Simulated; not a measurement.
# ZrGa: one candidate structure

Aim: relax ZrGa from this start, CuPt (L1_1) type (R-3m, No. 166), and see where it ends.

Method: DFT PBE, scalar-relativistic, plane waves, PAW.

1 further run of the same task is left out (it didn't finish).

### 1 The starting structure

Symmetry: R-3m, No. 166, trigonal system. The conventional cell has a = 3.016 Å, b = 3.016 Å, c = 14.411 Å, α = 90.00°, β = 90.00°, γ = 120.00°. Zr (site symmetry -3m) is surrounded by 6 Ga at 2.97 Å and 6 Zr at 3.02 Å. Ga (site symmetry -3m) is surrounded by 6 Zr at 2.97 Å and 6 Ga at 3.02 Å.

Structure file:

```
CELL_PARAMETERS angstrom
1.50814 0.87072 4.80369
-1.50814 0.87072 4.80369
0.00000 -1.74144 4.80369
ATOMIC_POSITIONS crystal
Zr 0.00000 0.00000 0.00000
Ga 0.50000 0.50000 0.50000
```

### 2 A first look at the start

Contents of input.yaml:

```yaml
crystal:
  lattice:
    - [1.5081350822, 0.8707221957, 4.8036895212]
    - [-1.5081350822, 0.8707221957, 4.8036895212]
    - [0.0, -1.7414443914, 4.8036895212]
  atoms:
    - { symbol: Zr, position: [0.0, 0.0, 0.0] }
    - { symbol: Ga, position: [0.5, 0.5, 0.5] }
basis:
  ecutwfc: 420
kpoints:
  mp_grid: { grid: [6, 6, 6] }
hamiltonian:
  xc: pbe
scf:
  occupations: { method: gaussian, width: 0.1 }
  lower_state_search: "off"
output:
  forces: true
  stress: true
  eigenvalues: true
```

Command:

```
dft run input.yaml --threads 1 --pin off --max-ram 2560MiB --backend cpu --events-out ev --progress --plain --runs-dir out
```

Standard output, shortened:

```text
Warning: RAYON_NUM_THREADS=1 ignored (pool sized by the plan → 1); use --threads N
[...]
Pseudopotentials: kind: paw
Pseudopotential: Zr, paw, valence charge 12, recommended cutoff 420 eV (normal), Zr.paw
Pseudopotential: Ga, paw, valence charge 13, recommended cutoff 420 eV (normal), Ga.paw
Functional definition: PBE
[...]
Crystal: 2 atoms, lattice volume = 37.848 Å³
Basis set: ecut = 420 eV, 719 PW (Γ), FFT grids on a1−a3, a2−a3, a3, exchange–correlation on 48×48×72 points (8 copies of the dense FFT grid, shifted against one another)
Bands: 17, of which v1, the nominal top of the filled ones, is band 13 counted from 1 (12 counted from 0)
Symmetry: 12 space group operations
Space group: R-3m (ITA 166), of the structure as read, at distance tolerance 3.4e-5 Å
k-points: 32 of 216
[...]
SCF iter   1: F=—  HF=-7967.430254 eV  |F-HF|=—  |Δ(HF+E_count)|=         —  Δρ=3.17e-3  dr2=6.72e-3  ethr=1.77e-3  ⟨swp⟩=5.0  Hψ=2442  notcnv=0
[...]
SCF iter   6: F=-7967.429023 eV  HF=-7967.429023 eV  |F-HF|=2.22e-8  |Δ(HF+E_count)|=   2.54e-7  Δρ=1.28e-5  dr2=5.49e-8  ethr=4.00e-10  ⟨swp⟩=5.9  Hψ=2437  notcnv=0
[...]
SCF converged after 6 iterations
Free energy (F): -7967.429023 eV
[...]
E sigma→0 (E₀):  -7967.424612 eV
Entropy (-TS):   -0.008823 eV (-4.411 meV/atom)
Fermi energy:    13.375528 eV
[...]
--- Forces (eV/Å), atoms counted from 1 ---
  atom   1  Zr     0.00000000     0.00000000     0.00000000
  atom   2  Ga     0.00000000     0.00000000    -0.00000000
[...]
--- Stress (GPa, compression-positive) ---
        6.730416       0.000000       0.000000
       -0.000000       6.730416      -0.000000
        0.000000      -0.000000       1.953816
  P = ⅓ Tr σ = 5.1382 GPa (51.382 kbar)
--- Band table (eV; the first three rows and the last of 32) ---
  k-point 0: bands = ["-34.9849", "-13.1840", "-12.3457", "-12.3457", "-1.0482", "-1.0482", "-1.0019", "-0.8714", "-0.8714", "4.0001", "10.8361", "12.1491", "14.9818", "14.9818", "17.6290", "17.6290", "19.1046"]
[...]
```

Run time: 1.5 s. Hardware: 1 thread of Arm Neoverse V1, shared host; peak memory 0.31 GiB.

From the probe: pressure 5.1 GPa, largest force 0.00 eV/Å, gap on this mesh none (metal). Stress or forces are large, so a loose relaxation on a coarse mesh comes first.

### 3 Coarse relaxation

Changes to input.yaml since step 2:

```diff
@@ -21 +21,6 @@
   eigenvalues: true
+relax:
+  adjacent_minimum: "off"
+  f_tol: 0.04
+  max_steps: 70
+  cell: { stress_tol: 0.4 }
```

Command:

```
dft run input.yaml --threads 1 --pin off --max-ram 2560MiB --backend cpu --events-out ev --progress --plain --runs-dir out
```

Standard output:

```text
Warning: RAYON_NUM_THREADS=1 ignored (pool sized by the plan → 1); use --threads N
basis.fft_grid_basis auto: the FFT boxes are laid along the combinations [[1, 0, -1], [0, 1, -1], [0, 0, 1]] of the cell's own vectors, 3.016, 3.016 and 5.110 Å long. The dense box has 24×24×36 points. Along the cell's own vectors, as sized, it would have 36×36×36, 2.25 times as many. Of the 12 symmetry operations that the crystal satisfies within crystal.symmetry.tolerance (time reversal apart; of a slab, those that keep its plane) the dense box along the cell's own vectors carries 12, and the one as laid loses 8 of those. basis.fft_grid_basis: typed keeps the cell's own vectors: state it where this run's energies or levels are differenced outside the engine with another run's, or held beside a run that keeps those vectors.
Engine: dft, aarch64-unknown-linux-gnu
[... 4 set-up lines as earlier in the session ...]
  parameter kappa = 0.804
  parameter beta = 0.06672455060314922
  exchange = pbe_x(kappa = kappa, mu = beta*pi^2/3)
  correlation = pbe_c(beta = beta)
Crystal: 2 atoms, lattice volume = 37.848 Å³
Basis set: ecut = 420 eV, 719 PW (Γ), FFT grids on a1−a3, a2−a3, a3, exchange–correlation on 48×48×72 points (8 copies of the dense FFT grid, shifted against one another)
Bands: 17, of which v1, the nominal top of the filled ones, is band 13 counted from 1 (12 counted from 0)
[... 2 set-up lines as earlier in the session ...]
k-points: 32 of 216
Non-local potential: Zr, projectors of the file, l = 0: 3, l = 1: 2, l = 2: 2, l = 3: 2
Non-local potential: Ga, projectors of the file, l = 0: 2, l = 1: 2, l = 2: 3, l = 3: 1
PAW form: soft (Blöchl's): semilocal exchange-correlation on the pseudo side does not see the compensation charge
PAW one-centre angular grid: Zr, 590 points (default); XC on 64 Gauss nodes
PAW one-centre angular grid: Ga, 590 points (default); XC on 64 Gauss nodes
Initial density: superposition of atomic densities (neutral atoms: chi_scale 0, normalization atom), corrected by the library's trained network
Initial wavefunctions: pseudopotential atomic-orbital guess
Functional: x = pbe(κ = 0.804, μ = 0.2195149727645171), c = pbe(β = 0.06672455060314922)
SCF iter   1: F=—  HF=-7967.430254 eV  |F-HF|=—  |Δ(HF+E_count)|=         —  Δρ=3.17e-3  dr2=6.72e-3  ethr=1.77e-3  ⟨swp⟩=5.0  Hψ=2442  notcnv=0
preconditioner: auto → none  [metal: Δε(μ)=0.068 eV  Ē_g=17.232 eV  σ=0.100 eV  W_gap=0.37  n_scr=8 (ndim 8)  ℏωp=28.9 eV  f_vac=0.000  D(μ)=1.66/eV (n_scr^D=16)  sad-step TF]
SCF iter   2: F=—  HF=-7967.429614 eV  |F-HF|=—  |Δ(HF+E_count)|=   6.41e-4  Δρ=2.09e-3  dr2=3.83e-3  ethr=2.69e-5  ⟨swp⟩=1.1  Hψ=802  notcnv=0
SCF iter   3: F=—  HF=-7967.429130 eV  |F-HF|=—  |Δ(HF+E_count)|=   4.84e-4  Δρ=7.76e-4  dr2=2.68e-4  ethr=1.53e-5  ⟨swp⟩=2.2  Hψ=696  notcnv=0
SCF iter   4: F=—  HF=-7967.429030 eV  |F-HF|=—  |Δ(HF+E_count)|=   9.96e-5  Δρ=2.40e-4  dr2=1.00e-5  ethr=1.07e-6  ⟨swp⟩=2.0  Hψ=791  notcnv=0
SCF iter   5: F=—  HF=-7967.429023 eV  |F-HF|=—  |Δ(HF+E_count)|=   7.23e-6  Δρ=6.35e-5  dr2=7.32e-7  ethr=4.01e-8  ⟨swp⟩=2.5  Hψ=940  notcnv=0
SCF iter   6: F=-7967.429023 eV  HF=-7967.429023 eV  |F-HF|=2.21e-8  |Δ(HF+E_count)|=   2.54e-7  Δρ=1.28e-5  dr2=5.48e-8  ethr=4.00e-10  ⟨swp⟩=5.9  Hψ=2437  notcnv=0
SCF 1 converged in 6 iterations: F = -7967.429023 eV  dr2 = 5.48e-8
relax step   1: F+E_penalty+E_count = -7967.42902322 eV  Δ(F+E_penalty+E_count) = +0.000e0 eV  max|allowed force component| = 8.415e-29 eV/Å  Δτ_max = 0.0000 Å  P = +5.138 GPa  Ω = 37.848 Å³  (6 SCF iters, dr2 threshold 1.00e-7 eV, accepted)
Crystal: 2 atoms, lattice volume = 41.762 Å³
Basis set: ecut = 420 eV, 815 PW (Γ), FFT grids on a1−a3, a2−a3, a3, exchange–correlation on 48×48×72 points (8 copies of the dense FFT grid, shifted against one another)
Initial density: handed on by an earlier stage of this run
Initial wavefunctions: those handed on with the density
iter 1 solved again at ethr=9.01e-4 eV; its pass at ethr=3.10e-3 eV (dr2=2.25e-1 eV) is discarded
SCF iter   1: F=—  HF=-7967.509717 eV  |F-HF|=—  |Δ(HF+E_count)|=         —  Δρ=1.09e-2  dr2=2.26e-1  ethr=9.01e-4  ⟨swp⟩=1.0  Hψ=3578  notcnv=0
preconditioner: auto → Kerker (q_TF=auto, 2.505 Å⁻¹)  [metal: Δε(μ)=0.032 eV  Ē_g=17.085 eV  σ=0.100 eV  W_gap=0.18  n_scr=14 (ndim 8)  ℏωp=27.6 eV  f_vac=0.000  D(μ)=2.48/eV (n_scr^D=28)]
SCF iter   2: F=—  HF=-7967.475756 eV  |F-HF|=—  |Δ(HF+E_count)|=   3.40e-2  Δρ=5.69e-3  dr2=6.25e-2  ethr=9.01e-4  ⟨swp⟩=2.0  Hψ=633  notcnv=0
SCF iter   3: F=—  HF=-7967.464315 eV  |F-HF|=—  |Δ(HF+E_count)|=   1.14e-2  Δρ=3.25e-3  dr2=4.95e-3  ethr=2.50e-4  ⟨swp⟩=2.0  Hψ=787  notcnv=0
SCF iter   4: F=—  HF=-7967.461160 eV  |F-HF|=—  |Δ(HF+E_count)|=   3.15e-3  Δρ=9.65e-4  dr2=4.39e-4  ethr=1.98e-5  ⟨swp⟩=2.0  Hψ=935  notcnv=0
SCF iter   5: F=—  HF=-7967.461074 eV  |F-HF|=—  |Δ(HF+E_count)|=   8.66e-5  Δρ=3.12e-4  dr2=4.29e-5  ethr=1.76e-6  ⟨swp⟩=2.0  Hψ=901  notcnv=0
SCF iter   6: F=—  HF=-7967.461064 eV  |F-HF|=—  |Δ(HF+E_count)|=   1.02e-5  Δρ=8.80e-5  dr2=2.08e-6  ethr=1.72e-7  ⟨swp⟩=2.0  Hψ=793  notcnv=0
SCF iter   7: F=-7967.461062 eV  HF=-7967.461062 eV  |F-HF|=4.01e-8  |Δ(HF+E_count)|=   1.25e-6  Δρ=1.66e-5  dr2=1.24e-7  ethr=8.00e-10  ⟨swp⟩=5.5  Hψ=2661  notcnv=0
SCF 2 converged in 7 iterations: F = -7967.461062 eV  dr2 = 1.24e-7
relax step   2: F+E_penalty+E_count = -7967.46106227 eV  Δ(F+E_penalty+E_count) = -3.204e-2 eV  max|allowed force component| = 8.415e-30 eV/Å  Δτ_max = 0.0000 Å  P = -3.769 GPa  Ω = 41.762 Å³  energy of the carried Pulay correction = -8.687e-4 eV  (7 SCF iters, dr2 threshold 2.00e-7 eV, accepted)
Crystal: 2 atoms, lattice volume = 40.322 Å³
Basis set: ecut = 420 eV, 789 PW (Γ), FFT grids on a1−a3, a2−a3, a3, exchange–correlation on 48×48×72 points (8 copies of the dense FFT grid, shifted against one another)
iter 1 solved again at ethr=4.49e-5 eV; its pass at ethr=3.10e-3 eV (dr2=1.12e-2 eV) is discarded
SCF iter   1: F=—  HF=-7967.486558 eV  |F-HF|=—  |Δ(HF+E_count)|=         —  Δρ=2.64e-3  dr2=1.14e-2  ethr=4.49e-5  ⟨swp⟩=1.0  Hψ=3191  notcnv=0
preconditioner: auto → Kerker (q_TF=auto, 2.519 Å⁻¹)  [metal: Δε(μ)=0.031 eV  Ē_g=16.931 eV  σ=0.100 eV  W_gap=0.17  n_scr=14 (ndim 8)  ℏωp=28.0 eV  f_vac=0.000  D(μ)=2.47/eV (n_scr^D=28)]
SCF iter   2: F=—  HF=-7967.484730 eV  |F-HF|=—  |Δ(HF+E_count)|=   1.83e-3  Δρ=1.34e-3  dr2=3.09e-3  ethr=4.49e-5  ⟨swp⟩=2.1  Hψ=699  notcnv=0
SCF iter   3: F=—  HF=-7967.484084 eV  |F-HF|=—  |Δ(HF+E_count)|=   6.46e-4  Δρ=9.75e-4  dr2=5.85e-4  ethr=1.24e-5  ⟨swp⟩=2.0  Hψ=725  notcnv=0
SCF iter   4: F=—  HF=-7967.483828 eV  |F-HF|=—  |Δ(HF+E_count)|=   2.56e-4  Δρ=2.58e-4  dr2=2.99e-5  ethr=2.34e-6  ⟨swp⟩=2.0  Hψ=809  notcnv=0
SCF iter   5: F=—  HF=-7967.483827 eV  |F-HF|=—  |Δ(HF+E_count)|=   1.78e-6  Δρ=1.01e-4  dr2=4.56e-6  ethr=1.20e-7  ⟨swp⟩=2.0  Hψ=899  notcnv=0
SCF iter   6: F=-7967.483825 eV  HF=-7967.483825 eV  |F-HF|=1.24e-7  |Δ(HF+E_count)|=   1.60e-6  Δρ=1.78e-5  dr2=1.36e-7  ethr=8.00e-10  ⟨swp⟩=4.2  Hψ=2599  notcnv=0
SCF 3 converged in 6 iterations: F = -7967.483825 eV  dr2 = 1.36e-7
relax step   3: F+E_penalty+E_count = -7967.48382484 eV  Δ(F+E_penalty+E_count) = -2.276e-2 eV  max|allowed force component| = 3.471e-29 eV/Å  Δτ_max = 0.0000 Å  P = -0.728 GPa  Ω = 40.322 Å³  energy of the carried Pulay correction = -5.694e-4 eV  (6 SCF iters, dr2 threshold 2.00e-7 eV, accepted)
Crystal: 2 atoms, lattice volume = 40.003 Å³
Basis set: ecut = 420 eV, 783 PW (Γ), FFT grids on a1−a3, a2−a3, a3, exchange–correlation on 48×48×72 points (8 copies of the dense FFT grid, shifted against one another)
iter 1 solved again at ethr=9.07e-7 eV; its pass at ethr=3.10e-3 eV (dr2=2.27e-4 eV) is discarded
SCF iter   1: F=—  HF=-7967.487250 eV  |F-HF|=—  |Δ(HF+E_count)|=         —  Δρ=9.67e-4  dr2=2.50e-4  ethr=9.07e-7  ⟨swp⟩=2.6  Hψ=3694  notcnv=0
preconditioner: auto → Kerker (q_TF=auto, 2.523 Å⁻¹)  [metal: Δε(μ)=0.017 eV  Ē_g=17.020 eV  σ=0.100 eV  W_gap=0.10  n_scr=14 (ndim 8)  ℏωp=28.2 eV  f_vac=0.000  D(μ)=2.54/eV (n_scr^D=28)]
SCF iter   2: F=—  HF=-7967.487218 eV  |F-HF|=—  |Δ(HF+E_count)|=   3.20e-5  Δρ=5.40e-4  dr2=8.60e-5  ethr=9.07e-7  ⟨swp⟩=2.0  Hψ=704  notcnv=0
SCF iter   3: F=—  HF=-7967.487215 eV  |F-HF|=—  |Δ(HF+E_count)|=   3.50e-6  Δρ=2.18e-4  dr2=1.51e-5  ethr=3.44e-7  ⟨swp⟩=2.0  Hψ=704  notcnv=0
SCF iter   4: F=—  HF=-7967.487205 eV  |F-HF|=—  |Δ(HF+E_count)|=   1.02e-5  Δρ=6.47e-5  dr2=8.85e-7  ethr=6.03e-8  ⟨swp⟩=2.4  Hψ=882  notcnv=0
SCF iter   5: F=-7967.487205 eV  HF=-7967.487205 eV  |F-HF|=2.96e-9  |Δ(HF+E_count)|=   2.98e-7  Δρ=1.00e-5  dr2=3.08e-8  ethr=8.00e-10  ⟨swp⟩=6.5  Hψ=2720  notcnv=0
SCF 4 converged in 5 iterations: F = -7967.487205 eV  dr2 = 3.08e-8
relax step   4: F+E_penalty+E_count = -7967.48720493 eV  Δ(F+E_penalty+E_count) = -3.380e-3 eV  max|allowed force component| = 3.787e-29 eV/Å  Δτ_max = 0.0000 Å  P = +0.182 GPa  Ω = 40.003 Å³  energy of the carried Pulay correction = -5.076e-4 eV  (5 SCF iters, dr2 threshold 2.00e-7 eV, accepted)
Crystal: 2 atoms, lattice volume = 40.190 Å³
Basis set: ecut = 420 eV, 795 PW (Γ), FFT grids on a1−a3, a2−a3, a3, exchange–correlation on 48×48×72 points (8 copies of the dense FFT grid, shifted against one another)
iter 1 solved again at ethr=6.49e-6 eV; its pass at ethr=3.10e-3 eV (dr2=1.62e-3 eV) is discarded
SCF iter   1: F=—  HF=-7967.488491 eV  |F-HF|=—  |Δ(HF+E_count)|=         —  Δρ=1.16e-3  dr2=1.51e-3  ethr=6.49e-6  ⟨swp⟩=2.1  Hψ=3624  notcnv=0
preconditioner: auto → Kerker (q_TF=auto, 2.521 Å⁻¹)  [metal: Δε(μ)=0.005 eV  Ē_g=17.026 eV  σ=0.100 eV  W_gap=0.03  n_scr=14 (ndim 8)  ℏωp=28.1 eV  f_vac=0.000  D(μ)=2.37/eV (n_scr^D=28)]
SCF iter   2: F=—  HF=-7967.488279 eV  |F-HF|=—  |Δ(HF+E_count)|=   2.12e-4  Δρ=6.97e-4  dr2=5.27e-4  ethr=6.04e-6  ⟨swp⟩=1.0  Hψ=544  notcnv=0
SCF iter   3: F=—  HF=-7967.488188 eV  |F-HF|=—  |Δ(HF+E_count)|=   9.05e-5  Δρ=2.17e-4  dr2=1.05e-5  ethr=2.11e-6  ⟨swp⟩=2.7  Hψ=818  notcnv=0
SCF iter   4: F=—  HF=-7967.488181 eV  |F-HF|=—  |Δ(HF+E_count)|=   6.92e-6  Δρ=8.60e-5  dr2=2.73e-6  ethr=4.19e-8  ⟨swp⟩=2.9  Hψ=1133  notcnv=0
SCF iter   5: F=—  HF=-7967.488181 eV  |F-HF|=—  |Δ(HF+E_count)|=   6.07e-7  Δρ=2.44e-5  dr2=6.01e-7  ethr=1.09e-8  ⟨swp⟩=2.0  Hψ=902  notcnv=0
SCF iter   6: F=-7967.488181 eV  HF=-7967.488181 eV  |F-HF|=4.35e-9  |Δ(HF+E_count)|=   9.30e-8  Δρ=6.56e-6  dr2=2.10e-8  ethr=8.00e-10  ⟨swp⟩=6.0  Hψ=2476  notcnv=0
SCF 5 converged in 6 iterations: F = -7967.488181 eV  dr2 = 2.10e-8
relax step   5: F+E_penalty+E_count = -7967.48818076 eV  Δ(F+E_penalty+E_count) = -9.758e-4 eV  max|allowed force component| = 5.469e-29 eV/Å  Δτ_max = 0.0000 Å  P = -0.099 GPa  Ω = 40.190 Å³  energy of the carried Pulay correction = -5.550e-4 eV  (6 SCF iters, dr2 threshold 2.00e-7 eV, accepted)
Initial wavefunctions: pseudopotential atomic-orbital guess (no wavefunctions were taken with the density)
iter 1 solved again at ethr=7.17e-8 eV; its pass at ethr=3.10e-3 eV (dr2=1.79e-5 eV) is discarded
SCF iter   1: F=—  HF=-7967.487621 eV  |F-HF|=—  |Δ(HF+E_count)|=         —  Δρ=8.44e-4  dr2=6.53e-6  ethr=7.17e-8  ⟨swp⟩=2.9  Hψ=3687  notcnv=0
preconditioner: auto → Kerker (q_TF=auto, 2.521 Å⁻¹)  [metal: Δε(μ)=0.016 eV  Ē_g=17.015 eV  σ=0.100 eV  W_gap=0.09  n_scr=14 (ndim 8)  ℏωp=28.1 eV  f_vac=0.000  D(μ)=2.38/eV (n_scr^D=28)]
SCF iter   2: F=—  HF=-7967.488454 eV  |F-HF|=—  |Δ(HF+E_count)|=   8.32e-4  Δρ=4.29e-4  dr2=1.87e-6  ethr=2.61e-8  ⟨swp⟩=1.2  Hψ=606  notcnv=0
SCF iter   3: F=—  HF=-7967.488735 eV  |F-HF|=—  |Δ(HF+E_count)|=   2.82e-4  Δρ=3.20e-5  dr2=5.32e-8  ethr=7.48e-9  ⟨swp⟩=2.0  Hψ=738  notcnv=0
SCF iter   4: F=—  HF=-7967.488736 eV  |F-HF|=—  |Δ(HF+E_count)|=   1.11e-6  Δρ=5.11e-6  dr2=4.28e-9  ethr=2.13e-10  ⟨swp⟩=2.0  Hψ=807  notcnv=0
SCF iter   5: F=-7967.488736 eV  HF=-7967.488736 eV  |F-HF|=1.90e-10  |Δ(HF+E_count)|=   1.75e-8  Δρ=1.13e-6  dr2=6.92e-10  ethr=5.12e-12  ⟨swp⟩=4.0  Hψ=1706  notcnv=0
SCF 6 converged in 5 iterations: F = -7967.488736 eV  dr2 = 6.92e-10
relax step   6: F+E_penalty+E_count = -7967.48873637 eV  Δ(F+E_penalty+E_count) = -5.556e-4 eV  max|allowed force component| = 4.838e-29 eV/Å  Δτ_max = 0.0000 Å  P = -0.097 GPa  Ω = 40.190 Å³  stress off target by 1.13e-1 GPa  SCF on the basis re-selected at this cell (its energy is not comparable with the rows above)  (5 SCF iters)
basis re-selected at this cell: Δ(F+E_penalty+E_count) = -5.556e-4 eV, ΔP = +0.002 GPa vs the last step (what re-selecting the basis moved, of the pressure what is left beyond the Pulay correction that the steps carried, after the strain that the cell walked since its last selection, with what the two solves' SCF thresholds leave and, on support functions, any second-order correction that the steps lacked; it is no measure of the basis error at this ecutwfc). This SCF's stress stands 1.13e-1 GPa from its target on what of the cell is left free (relax.cell.stress_tol is 4.00e-1 GPa) and its largest allowed force component is 4.84e-29 eV/Å (relax.f_tol is 4.00e-2 eV/Å): within both
SCF converged after 5 iterations
Free energy (F): -7967.488736 eV
Harris-Foulkes:  -7967.488736 eV  (|F-HF|=1.90e-10)
Internal energy: -7967.476856 eV  (E = F + TS)
E sigma→0 (E₀):  -7967.482796 eV
Entropy (-TS):   -0.011880 eV (-5.940 meV/atom)
Fermi energy:    12.525431 eV
--- Per-component energies (eV) ---
  E_band       = -107.232253
  E_kinetic    = 448.763642
  E_local      = -2394.547379  (includes V_loc(G=0)·N_el)
  E_nonlocal   = 502.410452
  E_hartree    = 1036.269614
  E_xc         = -231.456272
  E_vxc        = -249.746603  (∫ρ·V_xc dr)
  E_paw        = -4939.965514  (= ΣΔE_a)
  E_vpaw       = -486.651066  (= ΣTr[D̂ρ^β])
  E_aug_tail   = -0.000079  (compensation charges beyond the density's cutoff)
  E_ewald      = -2388.951320
  E_smearing   = -0.011880  (= −TS)
  E_closure    = -0.000000  (closes the sum)
  Σ components = -7967.488736   (vs F -7967.488736, Δ=0.00e0)
--- Forces (eV/Å), atoms counted from 1 ---
  atom   1  Zr    -0.00000000    -0.00000000     0.00000000
  atom   2  Ga     0.00000000    -0.00000000     0.00000000
  max |Σ_I F_I| component: 1.05e-28 eV/Å
--- Stress (GPa, compression-positive) ---
       -0.112995      -0.000000       0.000000
       -0.000000      -0.112995      -0.000000
        0.000000      -0.000000      -0.066277
  P = ⅓ Tr σ = -0.0974 GPa (-0.974 kbar)
--- Band table (eV; the first three rows and the last of 32) ---
  k-point 0: bands = ["-36.1245", "-14.2941", "-13.6903", "-13.6903", "-1.9025", "-1.9025", "-1.8366", "-1.7653", "-1.7653", "3.4882", "10.2134", "11.7411", "13.8861", "13.8861", "16.0078", "16.0078", "18.8035"]
  k-point 1: bands = ["-36.0970", "-14.2610", "-13.9099", "-13.7398", "-1.9134", "-1.8682", "-1.8083", "-1.7831", "-1.7677", "4.1078", "10.6945", "11.5419", "13.1352", "14.6276", "15.4278", "15.9101", "18.5521"]
  k-point 2: bands = ["-36.0414", "-14.3292", "-14.1940", "-13.8372", "-1.9413", "-1.8185", "-1.8012", "-1.7697", "-1.7496", "5.8616", "10.2347", "11.2477", "12.4532", "14.4992", "15.0270", "16.5706", "18.5111"]
  k-point 31: bands = ["-36.1241", "-14.3162", "-13.6912", "-13.6912", "-1.8989", "-1.8989", "-1.8301", "-1.7595", "-1.7595", "4.5923", "7.6855", "12.2315", "13.7402", "13.7402", "15.9425", "15.9425", "21.2116"]
--- Relaxed structure (5 steps of the walk, 5 accepted, 1 SCFs on fresh bases) ---
  F+E_penalty+E_count = -7967.48873637 eV   max|allowed force component| = 4.838e-29 eV/Å   (the final SCF, on the basis selected at the relaxed cell)
  cell:  # Å, volume = 40.1896 Å³
    - [1.5792504346563863, 0.9117806635666982, 4.6518010492111515]
    - [-1.5792504346563863, 0.9117806635666982, 4.6518010492111515]
    - [4.2482636414258535e-34, -1.8235613271333964, 4.6518010492111515]
  atoms:
    - { symbol: Zr, position: [1.781898810059391e-35, 1.781898810059391e-35, 1.781898810059391e-35] }
    - { symbol: Ga, position: [0.49999999999999994, 0.49999999999999994, 0.49999999999999994] }
```

Wall time 10 s (1 thread of Arm Neoverse V1, shared host); peak memory 0.33 GiB.

Step by step:

```csv
step,E - E(step 1) (eV/cell),largest force component (eV/Å),pressure (GPa),volume (Å³)
1,0.0000,0.0000,5.14,37.85
2,-0.0320,0.0000,-3.77,41.76
3,-0.0548,0.0000,-0.73,40.32
4,-0.0582,0.0000,0.18,40.00
5,-0.0592,0.0000,-0.10,40.19
6,-0.0597,0.0000,-0.10,40.19
```

Step 1 is the start. Step 6 repeats the geometry before it on a plane-wave basis chosen anew for that cell, so its energy need not be comparable with the rows above.

Lengths and angles in the start's conventional setting:

|  | before | after | change |
| --- | --- | --- | --- |
| a (Å) | 3.016 | 3.159 | +4.7 % |
| b (Å) | 3.016 | 3.159 | +4.7 % |
| c (Å) | 14.411 | 13.955 | -3.2 % |
| volume (Å³/atom) | 18.92 | 20.09 | +6.2 % |
| shortest distance (Å) | 2.967 | 2.956 | -0.4 % |
| space group (0.01 Å) | R-3m | R-3m | same |

The run keeps the 12 symmetry operations of the start, so it could not have lowered the symmetry.

(Continued in part 2 of 2.)
